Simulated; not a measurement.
# GdB2 (AlB2 type): Hubbard U from linear response, part 2 of 4

What U does linear response give for GdB2 (AlB2 type), and how much does it depend on the protocol?

DFT with U by linear response, scalar-relativistic, plane waves, PAW.

## Step 3: PBE, self-consistent, started from U = 6 eV on Gd, 2×2×2 q-mesh, all-electron orthogonalised atomic projectors

Input file input.yaml:

```yaml
crystal:
  lattice:
    - [3.3061152013, 0.0, 0.0]
    - [-1.6530576006, 2.8631797522, 0.0]
    - [0.0, 0.0, 3.9571721614]
  atoms:
    - { symbol: Gd, position: [0.0, 0.0, 0.0], spin: 7.0 }
    - { symbol: B, position: [0.3333333333, 0.6666666667, 0.5] }
    - { symbol: B, position: [0.6666666667, 0.3333333333, 0.5] }
basis:
  ecutwfc: 420
  ecutrho_ratio: 4
kpoints:
  mp_grid: { grid: [8, 8, 6] }
hamiltonian:
  xc: pbe
  hubbard:
    sites: [{ species: Gd, l: f, u_eff: self-consistent, starting_u: 6.0 }]
    lr: { qmesh: [2, 2, 2], max_cycles: 8 }
scf:
  occupations: { method: gaussian, width: 0.05 }
output:
  forces: true
  stress: true
  eigenvalues: true
  populations: true
  hubbard: { sites: [{ species: Gd, l: f }] }
  dos: { projected: true, de: 0.02 }
  write_density: true
  write_potential: true
  elf: true
  volumetric_format: npy
magnetization:
  spin_polarized: true
checkpoint:
  read: start.run
  write: ck
  compress: false
  write_wavefunctions: false
  write_every: 100000
```

start.run holds the state of a PBE+U run on this cell.

Launch:

```console
$ dft run input.yaml --threads 4 --pin off --max-ram 6144MiB --backend cpu --events-out ev --progress --plain --runs-dir out
```

Standard output:

```text
Warning: output.stress: scf.convergence.dr2_threshold = 1e-7 eV (the SCF's general default) is looser than the 3e-10 eV advised for a printed stress (1e-10 eV for each atom of the cell: 3). What an SCF threshold leaves in a stress goes as its square root, and in the free energy as the threshold itself, and one threshold admits the most on a small cell: of the crystals measured, under no hybrid functional and no lock of the moments, on runs that ended without the residual-converged pass, on stresses that held no estimate of that error, the worst erred by over 100 MPa in a component at 1e-7 eV an atom and by under 5 at 1e-10. Set scf.convergence.dr2_threshold to 3e-10 eV or tighter. The threshold is an SCF's pass mark: one that does not reach it within its budget of iterations ends unconverged, or closes short of it on a stop that the run arms, and scf.convergence.dr2_threshold's page says what that costs each kind of run
Warning: checkpoint.read: spin seed differs: saved 2c7e1aae9a3f…, current bffee7f78164…; the loaded state replaces the seed-built initial guess (but the starting_ns of a DFT+U solve that opens without the state's occupation matrices), so the run may converge into the producing seed's basin, or, where the symmetry group that follows from this deck's starting moments and starting_ns does not hold the saved magnetisation, lose that magnetisation at its first build. Where atoms have moved since the state was saved, this difference can also decide whether moments are moved with them. A self-consistent run of this deck without the state starts from its starting moments and, under a DFT+U term, its starting_ns
Warning: checkpoint.read: the saved state's DFT+U term is not this run's: `term`: saved at its own U and V, current at U and V computed by this input's settings. As far as this difference goes, the run starts from the state. It converges under its own deck, and can end on the saved state's solution where another lies lower in energy: compare its result with that of a run that reads no state
Warning: RAYON_NUM_THREADS=4 ignored (pool sized by the plan → 4); use --threads N
Gd: projections on atomic orbitals take those of the free atom [Kr 4d10] 4f7 5s2 5p6 5d1 6s2, of charge +0.00 (hamiltonian.pseudopotentials.projection_atoms); the dataset's partial waves leave at most 2.5e-4 of an orbital's norm unspanned inside its sphere
B: projections on atomic orbitals take those of the free atom [He] 2s2 2p1, of charge +0.00 (hamiltonian.pseudopotentials.projection_atoms); the dataset's partial waves leave at most 3.0e-9 of an orbital's norm unspanned inside its sphere
Engine: dft, aarch64-unknown-linux-gnu
Pseudopotentials: kind: paw
Pseudopotential: Gd, paw, valence charge 18, recommended cutoff 420 eV (normal), Gd.paw
Pseudopotential: B, paw, valence charge 3, recommended cutoff 420 eV (normal), B.paw
Functional definition: PBE
  parameter kappa = 0.804
  parameter beta = 0.06672455060314922
  exchange = pbe_x(kappa = kappa, mu = beta*pi^2/3)
  correlation = pbe_c(beta = beta)
davidson cushion auto → off  (block headroom 4 ≥ Hubbard manifold empty extent 4; pin scf.eigensolver.cushion to override)
LR-U cycle 1: input U_eff = [6.000] eV
Crystal: 3 atoms, lattice volume = 37.459 Å³
Basis set: ecut = 420 eV, 745 PW (Γ), exchange–correlation on 48×48×54 points (8 copies of the dense FFT grid, shifted against one another)
Bands: 20, of which v1, the nominal top of the filled ones, is band 12 counted from 1 (11 counted from 0)
Symmetry: 24 space group operations
Space group: P6/mmm (ITA 191), of the structure as read, at distance tolerance 3.3e-5 Å
Magnetic group: BNS 191.233 (UNI 1463), of the structure as read, at distance tolerance 3.3e-5 Å
k-points: 40 of 384
Non-local potential: Gd, projectors of the file, l = 0: 3, l = 1: 2, l = 2: 2, l = 3: 3
Non-local potential: B, projectors of the file, l = 0: 2, l = 1: 2, l = 2: 1
PAW form: soft (Blöchl's): semilocal exchange-correlation on the pseudo side does not see the compensation charge
PAW one-centre angular grid: Gd, 590 points (default); XC on 64 Gauss nodes
PAW one-centre angular grid: B, 110 points (default); XC on 64 Gauss nodes
Initial density: read from a saved state, or passed on in memory by an earlier SCF of this step, an earlier step, the calling program or the single point that the run made first
Starting moments: Σ|m| = 7 μB on 1 of 3 sites; this step starts from the density that it was given
Initial wavefunctions: pseudopotential atomic-orbital guess
Functional: x = pbe(κ = 0.804, μ = 0.2195149727645171), c = pbe(β = 0.06672455060314922)
iter 1 solved again at ethr=2.18e-5 eV; its pass at ethr=1.00e-1 eV (dr2=5.23e-3 eV) is discarded
SCF iter   1: F=—  HF=-9645.299447 eV  |F-HF|=—  |Δ(HF+E_count)|=         —  Δρ=6.05e-6 (↑6.05e-6 ↓2.49e-6)  dr2=1.27e-8  dr2_m=2.27e-9  M=7.259 μB ∫|m|=7.360 μB  β_m=0.30  ethr=2.18e-5  ⟨swp⟩=7.4  Hψ=11919  notcnv=1
eigensolver tolerance schedule: the retry pair's looser diagonalisation over-reported the residual by 411403.87 of it (diagonalisation noise at an unbounded share of the residual, at the tolerance the schedule requests for it); recorded, not acted on — ethr = c·dr2/N_el stays at c = 1.0e-1
preconditioner: auto → none  [insulator: Δε(μ)=0.056 eV  Ē_g=14.001 eV  σ=0.050 eV  W_gap=0.51  n_scr=8 (ndim 8)  ℏωp=28.5 eV  f_vac=0.000  D(μ)=0.64/eV (n_scr^D=2)  ε∞_Penn≈5.1]
SCF iter   2: F=—  HF=-9645.299450 eV  |F-HF|=—  |Δ(HF+E_count)|=   2.67e-6  Δρ=3.18e-6 (↑3.18e-6 ↓1.21e-6)  dr2=4.60e-9  dr2_m=4.19e-10  M=7.259 μB ∫|m|=7.360 μB  β_m=0.24  ethr=5.30e-11  ⟨swp⟩=6.8  Hψ=6293  notcnv=0  defer=1
SCF iter   3: F=—  HF=-9645.299450 eV  |F-HF|=—  |Δ(HF+E_count)|=   2.06e-9  Δρ=1.96e-6 (↑1.96e-6 ↓8.25e-7)  dr2=1.72e-9  dr2_m=1.67e-10  M=7.259 μB ∫|m|=7.360 μB  β_m=0.38  ethr=1.92e-11  ⟨swp⟩=2.5  Hψ=2856  notcnv=0  defer=1
SCF iter   4: F=—  HF=-9645.299450 eV  |F-HF|=—  |Δ(HF+E_count)|=  8.40e-10  Δρ=9.52e-7 (↑9.52e-7 ↓4.67e-7)  dr2=3.77e-10  dr2_m=4.41e-11  M=7.259 μB ∫|m|=7.360 μB  β_m=0.54  ethr=7.16e-12  ⟨swp⟩=2.6  Hψ=2856  notcnv=0
SCF iter   5: F=—  HF=-9645.299450 eV  |F-HF|=—  |Δ(HF+E_count)|=  8.37e-11  Δρ=5.61e-7 (↑5.61e-7 ↓2.62e-7)  dr2=1.07e-10  dr2_m=2.21e-11  M=7.259 μB ∫|m|=7.360 μB  β_m=0.61  ethr=1.57e-12  ⟨swp⟩=3.5  Hψ=3085  notcnv=0
SCF iter   6: F=—  HF=-9645.299450 eV  |F-HF|=—  |Δ(HF+E_count)|=    0.00e0  Δρ=3.74e-7 (↑3.74e-7 ↓1.47e-7)  dr2=4.37e-11  dr2_m=9.60e-12  M=7.259 μB ∫|m|=7.360 μB  β_m=0.80  ethr=1.00e-12  ⟨swp⟩=2.5  Hψ=2637  notcnv=0
SCF iter   7: F=—  HF=-9645.299450 eV  |F-HF|=—  |Δ(HF+E_count)|=    0.00e0  Δρ=2.46e-7 (↑2.46e-7 ↓1.01e-7)  dr2=2.37e-11  dr2_m=3.22e-12  M=7.259 μB ∫|m|=7.360 μB  β_m=0.72  ethr=1.00e-12  ⟨swp⟩=2.0  Hψ=2562  notcnv=0
SCF iter   8: F=—  HF=-9645.299450 eV  |F-HF|=—  |Δ(HF+E_count)|=  7.28e-12  Δρ=1.88e-7 (↑1.88e-7 ↓8.12e-8)  dr2=1.30e-11  dr2_m=2.05e-12  M=7.259 μB ∫|m|=7.360 μB  β_m=0.76  ethr=1.00e-12  ⟨swp⟩=2.0  Hψ=2562  notcnv=0
SCF iter   9: F=-9645.299450 eV  HF=-9645.299450 eV  |F-HF|=9.09e-12  |Δ(HF+E_count)|=    0.00e0  Δρ=1.52e-7 (↑1.52e-7 ↓6.58e-8)  dr2=8.44e-12  dr2_m=1.34e-12  M=7.259 μB ∫|m|=7.360 μB  ethr=1.00e-12  ⟨swp⟩=2.0  Hψ=2562  notcnv=0
SCF 1 converged in 9 iterations: F = -9645.299450 eV  dr2 = 8.44e-12
NSCF: frozen V_eff on 40 k-points
NSCF: frozen V_eff on 168 k-points
DFPT response loops at q = (0, -0.5, 0) (fractional): preconditioner auto → Kerker (q_TF=auto, 2.533 Å⁻¹) (partly filled bands, converged f_vac=0.000); β = 1.00, the filter's whole step (`scf.mixing.beta` (0.30) is not read by the response loops under this deck's `scf.mixing.preconditioner`; to damp them name `kerker` or `kerker_dos`, under which they read `scf.mixing.beta`, and type it under 1.00, their step now; both keys bind the ground state too); Broyden in place of MSR1
NSCF: frozen V_eff on 168 k-points
DFPT response loops at q = (0, -0.5, -0.5) (fractional): mixed as the last ones told, above
NSCF: frozen V_eff on 40 k-points
DFPT response loops at q = (0, 0, 0) (fractional): mixed as the last ones told, above
NSCF: frozen V_eff on 80 k-points
DFPT response loops at q = (0, 0, -0.5) (fractional): mixed as the last ones told, above
LR-U cycle 1: largest |computed − input| of the U and V asked for = 0.3042 eV
LR-U cycle 2: input U_eff = [5.696] eV
Initial density: handed on by an earlier stage of this run
Initial wavefunctions: pseudopotential atomic-orbital guess (no wavefunctions were taken with the density)
[... 2 lines left out ...]
eigensolver tolerance schedule: the retry pair's looser diagonalisation over-reported the residual by 5536.57 of it (diagonalisation noise at an unbounded share of the residual, at the tolerance the schedule requests for it); recorded, not acted on — ethr = c·dr2/N_el stays at c = 1.0e-1
preconditioner: auto → none  [insulator: Δε(μ)=0.057 eV  Ē_g=13.888 eV  σ=0.050 eV  W_gap=0.51  n_scr=8 (ndim 8)  ℏωp=28.5 eV  f_vac=0.000  D(μ)=0.62/eV (n_scr^D=2)  ε∞_Penn≈5.2]
[... 3 lines left out ...]
SCF iter   4: F=—  HF=-9645.305332 eV  |F-HF|=—  |Δ(HF+E_count)|=   1.13e-6  Δρ=5.87e-6 (↑5.87e-6 ↓2.89e-6)  dr2=1.70e-8  dr2_m=2.19e-9  M=7.258 μB ∫|m|=7.359 μB  β_m=0.39  ethr=1.31e-10  ⟨swp⟩=5.5  Hψ=4923  notcnv=0  defer=1
SCF iter   5: F=—  HF=-9645.305332 eV  |F-HF|=—  |Δ(HF+E_count)|=   6.89e-9  Δρ=3.15e-6 (↑3.15e-6 ↓2.45e-6)  dr2=5.33e-9  dr2_m=9.37e-10  M=7.258 μB ∫|m|=7.359 μB  β_m=0.69  ethr=7.07e-11  ⟨swp⟩=2.5  Hψ=2794  notcnv=0
SCF iter   6: F=—  HF=-9645.305332 eV  |F-HF|=—  |Δ(HF+E_count)|=  4.04e-10  Δρ=7.06e-7 (↑6.47e-7 ↓7.06e-7)  dr2=9.06e-12  dr2_m=1.52e-10  M=7.258 μB ∫|m|=7.359 μB  β_m=0.84  ethr=2.22e-11  ⟨swp⟩=2.0  Hψ=6290  notcnv=0
SCF iter   7: F=—  HF=-9645.305332 eV  |F-HF|=—  |Δ(HF+E_count)|=  8.29e-10  Δρ=2.59e-7 (↑1.80e-7 ↓2.59e-7)  dr2=6.85e-12  dr2_m=1.57e-11  M=7.258 μB ∫|m|=7.359 μB  β_m=0.92  ethr=1.00e-12  ⟨swp⟩=4.1  Hψ=3266  notcnv=0
SCF iter   8: F=-9645.305332 eV  HF=-9645.305332 eV  |F-HF|=1.82e-12  |Δ(HF+E_count)|=  8.00e-11  Δρ=6.25e-8 (↑5.64e-8 ↓6.25e-8)  dr2=6.62e-13  dr2_m=1.07e-12  M=7.258 μB ∫|m|=7.359 μB  ethr=1.00e-12  ⟨swp⟩=3.0  Hψ=2703  notcnv=0
SCF 2 converged in 8 iterations: F = -9645.305332 eV  dr2 = 6.62e-13
NSCF: frozen V_eff on 40 k-points
NSCF: frozen V_eff on 168 k-points
DFPT response loops at q = (0, -0.5, 0) (fractional): mixed as the last ones told, above
NSCF: frozen V_eff on 168 k-points
DFPT response loops at q = (0, -0.5, -0.5) (fractional): mixed as the last ones told, above
NSCF: frozen V_eff on 40 k-points
DFPT response loops at q = (0, 0, 0) (fractional): mixed as the last ones told, above
NSCF: frozen V_eff on 80 k-points
DFPT response loops at q = (0, 0, -0.5) (fractional): mixed as the last ones told, above
LR-U cycle 2: largest |computed − input| of the U and V asked for = 0.0097 eV
LR-U result after 2 cycle(s), on the 2×2×2 q mesh at shift [0, 0, 0]:
  orbit [0]: n₀ = 7.0143, χ₀ = -0.0111 eV⁻¹, χ = -0.0104 eV⁻¹, U = 5.706 eV (written back: yes)
  q = [0.0000, 0.0000, 0.0000], weight 0.1250: sites [0] shifted on 40 pairs of k-points with 20 bands, 6 passes, the loops' stops and last bands leave some 2.9e-7 eV⁻¹ in χ
  q = [0.0000, 0.0000, -0.5000], weight 0.1250: sites [0] shifted on 40 pairs of k-points with 20 bands, 6 passes, the loops' stops and last bands leave some 3.3e-7 eV⁻¹ in χ
  q = [0.0000, -0.5000, 0.0000], weight 0.3750: sites [0] shifted on 84 pairs of k-points with 20 bands, 6 passes, the loops' stops and last bands leave some 2.9e-7 eV⁻¹ in χ
  q = [0.0000, -0.5000, -0.5000], weight 0.3750: sites [0] shifted on 84 pairs of k-points with 20 bands, 6 passes, the loops' stops and last bands leave some 2.9e-7 eV⁻¹ in χ
iter 1 solved again at ethr=1.17e-8 eV; its pass at ethr=3.10e-3 eV (dr2=2.81e-6 eV) is discarded
SCF iter   1: F=—  HF=-9645.305140 eV  |F-HF|=—  |Δ(HF+E_count)|=         —  Δρ=1.21e-4 (↑8.78e-5 ↓1.21e-4)  dr2=7.95e-7  dr2_m=3.68e-6  M=7.258 μB ∫|m|=7.359 μB  β_m=0.30  ethr=1.17e-8  ⟨swp⟩=3.8  Hψ=12731  notcnv=0
preconditioner: auto → none  [insulator: Δε(μ)=0.057 eV  Ē_g=13.891 eV  σ=0.050 eV  W_gap=0.51  n_scr=8 (ndim 8)  ℏωp=28.5 eV  f_vac=0.000  D(μ)=0.62/eV (n_scr^D=2)  ε∞_Penn≈5.2]
SCF iter   2: F=—  HF=-9645.305140 eV  |F-HF|=—  |Δ(HF+E_count)|=   5.30e-7  Δρ=8.18e-5 (↑7.10e-5 ↓8.18e-5)  dr2=3.77e-8  dr2_m=1.98e-6  M=7.258 μB ∫|m|=7.359 μB  β_m=0.63  ethr=4.17e-10  ⟨swp⟩=8.4  Hψ=11020  notcnv=0
SCF iter   3: F=—  HF=-9645.305142 eV  |F-HF|=—  |Δ(HF+E_count)|=   1.51e-6  Δρ=2.79e-5 (↑2.38e-5 ↓2.79e-5)  dr2=2.48e-6  dr2_m=4.45e-9  M=7.258 μB ∫|m|=7.359 μB  β_m=0.49  ethr=1.57e-10  ⟨swp⟩=10.7  Hψ=11115  notcnv=0
SCF iter   4: F=-9645.305141 eV  HF=-9645.305141 eV  |F-HF|=2.34e-9  |Δ(HF+E_count)|=   7.52e-7  Δρ=1.69e-6 (↑1.31e-6 ↓1.69e-6)  dr2=2.39e-10  dr2_m=7.45e-10  M=7.258 μB ∫|m|=7.359 μB  ethr=1.57e-10  ⟨swp⟩=6.9  Hψ=10891  notcnv=0
SCF 3 converged in 4 iterations: F = -9645.305141 eV  dr2 = 2.39e-10
SCF converged after 4 iterations
Magnetization: 7.2582 μB (15.6291 up, 8.3709 down)
Absolute magnetization: 7.3587 μB (∫|ρ↑−ρ↓|, with the PAW one-centre terms)
Spin contamination: 0.0223 ħ² per cell (⟨S²⟩ above its minimum at these occupations)
Per-site moments (μB) at R_I (Å): [(7.0485471453185795, 1.1340576146151886), (-0.017598629975315114, 0.7873744318500091), (-0.017598629975315108, 0.7873744318500091)]
Free energy (F): -9645.305141 eV
Harris-Foulkes:  -9645.305141 eV  (|F-HF|=2.34e-9)
Internal energy: -9645.304364 eV  (E = F + TS)
E sigma→0 (E₀):  -9645.304752 eV
Entropy (-TS):   -0.000778 eV (-0.259 meV/atom)
Fermi energy:    14.176098 eV
--- Per-component energies (eV) ---
  E_band       = 53.433156
  E_kinetic    = 504.030222
  E_local      = -1927.658706  (includes V_loc(G=0)·N_el)
  E_nonlocal   = 304.918834
  E_hartree    = 815.111478
  E_xc         = -300.557973
  E_vxc        = -333.255634  (∫ρ·V_xc dr)
  E_hubbard    = 0.112498  (on-site DFT+U / exact-exchange correction)
  E_vhub       = -19.784858  (the Hubbard potential's part of the band-sum identity)
  E_paw        = -6603.249461  (= ΣΔE_a)
  E_vpaw       = -105.039668  (= ΣTr[D̂ρ^β])
  E_aug_tail   = -0.000005  (compensation charges beyond the density's cutoff)
  E_ewald      = -2438.011249
  E_smearing   = -0.000778  (= −TS)
  E_closure    = 0.000000  (closes the sum)
  Σ components = -9645.305141   (vs F -9645.305141, Δ=0.00e0)
--- Forces (eV/Å), atoms counted from 1 ---
  atom   1  Gd    -0.00000000    -0.00000000     0.00000000
  atom   2  B     -0.00000000    -0.00000000     0.00000000
  atom   3  B      0.00000000     0.00000000     0.00000000
  max |Σ_I F_I| component: 7.40e-17 eV/Å
--- Stress (GPa, compression-positive) ---
        0.061262       0.000000      -0.000000
        0.000000       0.061262       0.000000
       -0.000000       0.000000       0.113997
  P = ⅓ Tr σ = 0.0788 GPa (0.788 kbar)
--- Band table (eV; the first three rows and the last of 80) ---
  k-point 0 ↑: bands = ["-29.9026", "-7.3792", "-6.7934", "-6.7934", "3.5272", "7.4564", "7.5735", "7.6429", "7.6429", "7.6896", "7.6896", "7.7810", "12.8817", "13.1314", "13.4448", "13.4448", "19.0539", "19.0539", "19.6674", "19.7840"]
  k-point 1 ↑: bands = ["-29.9006", "-7.4603", "-6.7892", "-6.7892", "3.8857", "7.4578", "7.5659", "7.6321", "7.6321", "7.6987", "7.6987", "7.7811", "11.3680", "13.6654", "13.6654", "14.5161", "18.3450", "18.3450", "18.4911", "18.4911"]
  k-point 2 ↑: bands = ["-29.8965", "-7.6158", "-6.7808", "-6.7808", "4.7429", "7.4606", "7.5623", "7.6109", "7.6109", "7.7173", "7.7173", "7.7811", "9.7913", "14.2564", "14.2564", "15.8497", "17.2183", "17.2183", "17.3254", "17.3254"]
  k-point 39 ↓: bands = ["-26.6248", "-5.6182", "-5.2245", "-5.0997", "6.8213", "7.9067", "11.2985", "13.6128", "14.1673", "18.3258", "18.4496", "18.4776", "18.5094", "18.6246", "18.6781", "18.7484", "20.6175", "21.9743", "22.0901", "22.7134"]
Occupation matrices written to <dir>
--- Löwdin populations: 3 sites ---
  site symbol       q [e]    m [muB]
     0     Gd     17.4191     7.2859
     1      B      3.2796    -0.0131
     2      B      3.2796    -0.0131
  spilling = 0.000905 (of n_electrons = 24.000000)
--- Occupation matrices: 1 shell (run DFT+U table (all-electron-ortho-atomic); ε = 6.77e-4) ---
  Gd0 f_4F: site group D6h (6/mmm)
  Gd0 f_4F up     Tr n = 6.9873  λ = 0.998 0.998 0.998 0.998 0.998 0.999 0.999  [7× z3 0.14 E1u(0.29)]
  Gd0 f_4F dn     Tr n = 0.0269  λ = 0.002 0.002 0.003 0.004 0.004 0.006 0.006  [2× x(x2-3y2) 0.50 B1u(0.50) | z3 1.00 A2u(1.00) | 2× xz2 0.50 E1u(1.00) | 2× z(x2-y2) 0.50 E2u(1.00)]
  Tr n, λ and their labels are of the run-group-symmetrised matrices; stabiliser: 24 of 48 elements of G0×{1,Θ} (closed), max defect 3.0e-15 at τ = 1.4e-4
```

It took 59 s on 4 threads of Arm Neoverse N1, shared host; peak memory 0.61 GiB.

Read off: volume 12.486 Å³/atom, pressure 0.08 GPa, no gap, moments in the atoms' spheres Gd 7.05 μB.

U = χ0⁻¹ − χ⁻¹ is taken from the full response matrices; their on-site elements and the result:

```tsv
shell on atoms	occupation in the state that responds	χ0 (1/eV)	χ (1/eV)	U (eV)
Gd 1	7.01	-0.0111	-0.0104	5.71
```

It took 2 cycles of U.

States per cell in windows of 1 eV (zero at the Fermi level), total and by projection:

```tsv
from	to	up	down	Gd 4f	B 2p	Gd 5d
-7	-6	6.99	0.09	6.78	0.13	0.05
-6	-5	0.39	0.38	0.09	0.33	0.11
-5	-4	0.31	0.24	0.02	0.29	0.09
-4	-3	0.40	0.37	0.01	0.51	0.12
-3	-2	0.80	0.70	0.01	1.05	0.29
-2	-1	0.94	0.99	0.02	1.29	0.49
-1	0	0.81	0.58	0.01	0.75	0.57
0	1	0.31	0.57	0.02	0.26	0.56
1	2	0.06	0.14	0.01	0.05	0.13
```

Below -7 eV the file holds 1.9 more states, down to its end at -10 eV.

(Part 2 of 4 ends here.)
